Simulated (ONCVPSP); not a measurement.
# Fr, ONCV: a sweep of the rcfact, part 2 of 2

Aim: generate and test one potential in full, then change the rcfact and see what happens to hardness, ghosts and transferability.

ONCVPSP 4.0.1; first potential PBEsol, scalar-relativistic. The steps go on from the part before.

## (6) Now with rcfact = 1.02

Input file Fr.dat:

```
# ATOM AND REFERENCE CONFIGURATION
# atsym  z   nc   nv     iexc    psfile
  Fr 87.00   13    3  -116133      upf
#
#   n    l    f
    1    0    2.00
    2    0    2.00
    2    1    6.00
    3    0    2.00
    3    1    6.00
    3    2   10.00
    4    0    2.00
    4    1    6.00
    4    2   10.00
    4    3   14.00
    5    0    2.00
    5    1    6.00
    5    2   10.00
    6    0    2.00
    6    1    6.00
    7    0    1.00
#
# PSEUDOPOTENTIAL AND OPTIMIZATION
# lmax
    2
#
#   l,   rc,      ep,       ncon, nbas, qcut
    0    3.05    0.00    4    7    4.30
    1    2.35    0.00    4    7    3.50
    2    3.05    0.15    5    9    2.80
#
# LOCAL POTENTIAL
# lloc, lpopt,  rc(5),   dvloc0
    4    5    2.10    3.00
#
# VANDERBILT-KLEINMAN-BYLANDER PROJECTORs
# l, nproj, debl
    0    2    3.60
    1    2    2.80
    2    2    1.60
#
# MODEL CORE CHARGE
# icmod, fcfact, rcfact
    3    2.25    1.02
#
# LOG DERIVATIVE ANALYSIS
# epsh1, epsh2, depsh
   -3.00    5.00    0.02
#
# OUTPUT GRID
# rlmax, drl
    6.00    0.01
#
# TEST CONFIGURATIONS
# ncnf
    4
# nvcnf
#   n    l    f
    3
    6    0    2.00
    6    1    6.00
    7    0    0.00
#
    3
    6    0    2.00
    6    1    6.00
    7    0    0.50
#
    4
    6    0    2.00
    6    1    6.00
    7    0    0.00
    7    1    1.00
#
    3
    6    0    2.00
    6    1    5.00
    7    0    1.00
#
```

The run is started by

```console
$ oncvpsp.x < Fr.dat > Fr.out
```

What the program wrote to Fr.out (without the consistency checks and plot data):

```text
ONCVPSP  (Optimized Norm-Conservinng Vanderbilt PSeudopotential)
scalar-relativistic version 4.0.1

[... all-electron levels as in step 2 ...]

Begin loop to  construct optimized pseudo wave functions
and semi-local pseudopoentials for all angular momenta

Calculating optimized projector #   1

 for l=   0

    Fraction of norm inside rc  0.972056
    Optimizing pswf for qcut=   4.30 a_B^-1,  ecut=   9.25 Ha
    Residual kinetic energy error=  2.97D-07 Ha

    Energy error per electron        Cutoff
         Ha          eV             Ha
         0.01000     0.27211        3.23
         0.00100     0.02721        5.36
         0.00010     0.00272        6.74
         0.00001     0.00027        7.87

Calculating optimized projector #   2

 for l=   0

    Fraction of norm inside rc  0.072466
    Optimizing pswf for qcut=   4.30 a_B^-1,  ecut=   9.25 Ha
    Residual kinetic energy error=  7.09D-07 Ha

    Energy error per electron        Cutoff
         Ha          eV             Ha
         0.01000     0.27211        1.38
         0.00100     0.02721        4.79
         0.00010     0.00272        6.62
         0.00001     0.00027        7.99

   Wellstate for l =  1  n =  8
     eigenvalue =   2.3500
     asymptotic potential =   2.8500
     half-point radius =  3.8402

Calculating optimized projector #   1

 for l=   1

    Fraction of norm inside rc  0.600033
    Optimizing pswf for qcut=   3.49 a_B^-1,  ecut=   6.10 Ha
    Residual kinetic energy error=  2.64D-03 Ha

    Energy error per electron        Cutoff
         Ha          eV             Ha
         0.01000     0.27211        2.90
         0.00100     0.02721       11.77
         0.00010     0.00272       25.02
         0.00001     0.00027       30.39

Calculating optimized projector #   2

 for l=   1

    Fraction of norm inside rc  0.155217
    Optimizing pswf for qcut=   3.49 a_B^-1,  ecut=   6.10 Ha
    Residual kinetic energy error=  4.00D-02 Ha

    Energy error per electron        Cutoff
         Ha          eV             Ha
         0.01000     0.27211        7.83
         0.00100     0.02721       26.72
         0.00010     0.00272       34.08
         0.00001     0.00027       38.28

   Wellstate for l =  2  n =  7
     eigenvalue =   0.1500
     asymptotic potential =   0.6500
     half-point radius = 13.6650

   Wellstate for l =  2  n =  8
     eigenvalue =   1.7500
     asymptotic potential =   2.2500
     half-point radius =  5.1227

Calculating optimized projector #   1

 for l=   2

    Fraction of norm inside rc  0.167797
    Optimizing pswf for qcut=   2.79 a_B^-1,  ecut=   3.90 Ha
    Residual kinetic energy error=  2.99D-05 Ha

    Energy error per electron        Cutoff
         Ha          eV             Ha
         0.01000     0.27211        1.68
         0.00100     0.02721        2.54
         0.00010     0.00272        3.61
         0.00001     0.00027        9.93

Calculating optimized projector #   2

 for l=   2

    Fraction of norm inside rc  0.206159
    Optimizing pswf for qcut=   2.79 a_B^-1,  ecut=   3.90 Ha
    Residual kinetic energy error=  2.84D-03 Ha

    Energy error per electron        Cutoff
         Ha          eV             Ha
         0.01000     0.27211        3.76
         0.00100     0.02721        4.87
         0.00010     0.00272       11.43
         0.00001     0.00027       25.77

Construct Vanderbilt / Kleinmman-Bylander projectors

B matrix Hermiticity error, ll=   0
   1   2    5.3127E-05

  Orthonormal projector coefficients  1.9057E+00 -3.3497E-01

B matrix Hermiticity error, ll=   1
   1   2   -2.6222E-04

  Orthonormal projector coefficients  9.3891E+00  1.3341E+00

B matrix Hermiticity error, ll=   2
   1   2    5.3993E-05

  Orthonormal projector coefficients  8.2788E-01  3.0885E-01

Model core correction analysis
  based on d2Exc/dn_idn_j

d2excae - all-electron derivatives

   -2.177828D-02   -1.694545D-02   -1.178171D-03
   -1.694541D-02   -1.897151D-02   -3.482568D-03
   -1.177177D-03   -3.477998D-03   -3.272834D-02

d2excps - pseudofunction derivatives with no core correction

   -3.668908D-02   -2.178799D-02   -2.243681D-03
   -2.178925D-02   -2.152483D-02   -3.805650D-03
   -2.243267D-03   -3.801066D-03   -3.281219D-02

rms 2nd derivative error    5.560298E-03

rmatch, rhocmatch    1.5461    1.6200

Teter function model core charge with specified parameters

d2excps - pseudofunction derivatives with core correction

   -3.017639D-02   -2.007517D-02   -1.793222D-03
   -2.007571D-02   -2.094458D-02   -3.690280D-03
   -1.792330D-03   -3.685683D-03   -3.278082D-02

rms 2nd derivative error    3.246552E-03

Pseudoatom total energy  -19.429965

Diagnostic tests using Vanderbilt-Kleinman-Bylander pseudopotentials
  1 or more projectors used as specified by nproj input data

   l    rcore       rmatch      e in        delta e   norm test  slope test

   0   3.0577379   3.1505775  -1.0485650   0.0000003   1.0001220   1.0001160
   0   3.0577379   3.1505775  -0.0797454   0.0000003   1.0000099   1.0000082

   1   2.3501150   2.4214695  -0.4499708  -0.0000014   1.0000086   1.0000202
   1   2.3501150   2.4214695   2.3500292   0.0000641   1.0007587   1.0007587

   2   3.0577379   3.1505775   0.1500000   0.0000010   1.0000484   1.0000484
   2   3.0577379   3.1505775   1.7500000   0.0000175   1.0001499   1.0001499

 Testing for bound ghosts
   n   l    E NL Schr. Eq   E Basis Diag.   E Cutoff

   1   0       -1.048565       -1.048534     20.43
   2   0       -0.079745       -0.066424     20.43

   2   1       -0.449972       -0.449702     40.19

   3   2       -0.007597        0.013158     47.34

 Testing for highly-localized positive-energy ghosts
       l    <radius>/rc     E Basis Diag.   E Cutoff

       1        0.624943       21.941759     40.19  WARNING - GHOST(+)

Test configuration 0

   n   l     f        eae           eps        diff
   1   0  2.0000-3725.89292583
   2   0  2.0000 -681.61315925
   2   1  6.0000 -575.97132875
   3   0  2.0000 -168.12708931
   3   1  6.0000 -138.37012183
   3   2 10.0000 -110.37925153
   4   0  2.0000  -40.66251118
   4   1  6.0000  -30.92702658
   4   2 10.0000  -20.40250219
   4   3 14.0000   -8.97504346
   5   0  2.0000   -8.15062782
   5   1  6.0000   -5.27366543
   5   2 10.0000   -2.11730889
   6   0  2.0000   -1.04856500   -1.04856474    2.60D-07
   6   1  6.0000   -0.44997080   -0.44997217   -1.37D-06
   7   0  1.0000   -0.07974543   -0.07974515    2.73D-07

    Total energies and differences
      AE_ref= -2.42524199D+04  AE_tst= -2.42524199D+04  dif=  0.00D+00
      PS_ref= -1.94299649D+01  PS_tst= -1.94299649D+01  dif=  7.11D-15
      PSP excitation error= -7.11D-15

Test configuration 1

   n   l     f        eae           eps        diff
   1   0  2.0000-3726.08800031
   2   0  2.0000 -681.80819298
   2   1  6.0000 -576.16634395
   3   0  2.0000 -168.32215060
   3   1  6.0000 -138.56517940
   3   2 10.0000 -110.57431086
   4   0  2.0000  -40.85754523
   4   1  6.0000  -31.12204959
   4   2 10.0000  -20.59751623
   4   3 14.0000   -9.17005460
   5   0  2.0000   -8.34547495
   5   1  6.0000   -5.46841937
   5   2 10.0000   -2.31187002
   6   0  2.0000   -1.24264738   -1.24308437   -4.37D-04
   6   1  6.0000   -0.64120160   -0.64121068   -9.07D-06

    Total energies and differences
      AE_ref= -2.42524199D+04  AE_tst= -2.42522740D+04  dif=  1.46D-01
      PS_ref= -1.94299649D+01  PS_tst= -1.92840223D+01  dif=  1.46D-01
      PSP excitation error= -1.01D-05

Test configuration 2

   n   l     f        eae           eps        diff
   1   0  2.0000-3725.98442620
   2   0  2.0000 -681.70464425
   2   1  6.0000 -576.06280693
   3   0  2.0000 -168.21858461
   3   1  6.0000 -138.46161576
   3   2 10.0000 -110.47074608
   4   0  2.0000  -40.75399664
   4   1  6.0000  -31.01850798
   4   2 10.0000  -20.49398029
   4   3 14.0000   -9.06652049
   5   0  2.0000   -8.24204451
   5   1  6.0000   -5.36504755
   5   2 10.0000   -2.20861867
   6   0  2.0000   -1.13973534   -1.13989639   -1.61D-04
   6   1  6.0000   -0.54016417   -0.54016613   -1.96D-06
   7   0  0.5000   -0.14481288   -0.14481468   -1.80D-06

    Total energies and differences
      AE_ref= -2.42524199D+04  AE_tst= -2.42523640D+04  dif=  5.59D-02
      PS_ref= -1.94299649D+01  PS_tst= -1.93740728D+01  dif=  5.59D-02
      PSP excitation error= -4.24D-06

Test configuration 3

   n   l     f        eae           eps        diff
   1   0  2.0000-3725.94870823
   2   0  2.0000 -681.66897305
   2   1  6.0000 -576.02711869
   3   0  2.0000 -168.18297198
   3   1  6.0000 -138.42600092
   3   2 10.0000 -110.43513146
   4   0  2.0000  -40.71840415
   4   1  6.0000  -30.98291355
   4   2 10.0000  -20.45838510
   4   3 14.0000   -9.03092764
   5   0  2.0000   -8.20644821
   5   1  6.0000   -5.32942748
   5   2 10.0000   -2.17296827
   6   0  2.0000   -1.10429466   -1.10470542   -4.11D-04
   6   1  6.0000   -0.50375069   -0.50379471   -4.40D-05
   7   1  1.0000   -0.04619898   -0.04619537    3.61D-06

    Total energies and differences
      AE_ref= -2.42524199D+04  AE_tst= -2.42523614D+04  dif=  5.85D-02
      PS_ref= -1.94299649D+01  PS_tst= -1.93714236D+01  dif=  5.85D-02
      PSP excitation error= -1.03D-05

Test configuration 4

   n   l     f        eae           eps        diff
   1   0  2.0000-3726.25494372
   2   0  2.0000 -681.97344776
   2   1  6.0000 -576.33176611
   3   0  2.0000 -168.48647165
   3   1  6.0000 -138.72950872
   3   2 10.0000 -110.73863590
   4   0  2.0000  -41.02115835
   4   1  6.0000  -31.28558108
   4   2 10.0000  -20.76095613
   4   3 14.0000   -9.33340552
   5   0  2.0000   -8.50693992
   5   1  6.0000   -5.62932428
   5   2 10.0000   -2.47075471
   6   0  2.0000   -1.38021893   -1.38177411   -1.56D-03
   6   1  5.0000   -0.75768079   -0.75799839   -3.18D-04
   7   0  1.0000   -0.27470617   -0.27472738   -2.12D-05

    Total energies and differences
      AE_ref= -2.42524199D+04  AE_tst= -2.42518202D+04  dif=  6.00D-01
      PS_ref= -1.94299649D+01  PS_tst= -1.88297076D+01  dif=  6.00D-01
      PSP excitation error= -5.38D-04
```

Wall time 7.2 s (1 thread of Intel Xeon Platinum 8488C, shared host).

Energies count from the reference configuration 6s2 6p6 7s1; the error is all-electron less pseudo.

```tsv
valence configuration	charge	ΔE all-electron (eV)	error AE − PS (meV)
6s2 6p6 7s0	+1	3.971	-0.3
6s2 6p6 7s0.5	+0.5	1.521	-0.1
6s2 6p6 7s0 7p1	0	1.593	-0.3
6s2 6p5 7s1	+1	16.319	-15
```

Against the first potential, the loose cutoff stays at 12 Ha, the largest test error goes from -31 to -15 meV and there is no bound ghost. The cutoff and ghost tests hold the potential at its reference, so a core or compensation setting can't move them.

## (7) Comparison

The summary covers parts 1 to 2.

Cutoffs, loose and tight: the cutoffs (Ha) at which the residual kinetic energy of the hardest occupied pseudo-wave falls to 1 and 0.1 mHa per electron; empty and scattering waves don't count. The number of plane waves in a given cell goes as the cutoff to the power 3/2; it is given for the loose cutoff, relative to the first potential. Test errors are all-electron less pseudo. The phase difference is the largest within 0.5 Ha of zero, over the channels with partial waves.

```tsv
rcfact	outcome	cutoff, loose	cutoff, tight	plane waves, relative	bound ghosts	largest test error (meV)	phase difference near zero (rad)
1.02	generated	12 Ha	25 Ha	1.00	none	-15	0.003
1.6 (first)	generated	12 Ha	25 Ha	1.00	none	-31	0.003
```

In words: The loose cutoff is 12 Ha at 1.02 and 12 Ha at 1.6. The largest test error is 15 meV at 1.02 and 31 meV at 1.6. The cutoffs concern the waves at a fixed potential, which this setting can't move; it bears on the density and its cutoff, which were not tested.

The first potential by itself. By total energies transferability is fair: the largest error is 31 meV on 16.3 eV, for 6s2 6p5 7s1. The potential is soft on the atom at that tolerance: the looser tolerance needs 12 Ha. At the looser tolerance the 6p wave is the slowest; 6s needs 5 Ha. No bound ghost shows below the valence levels.
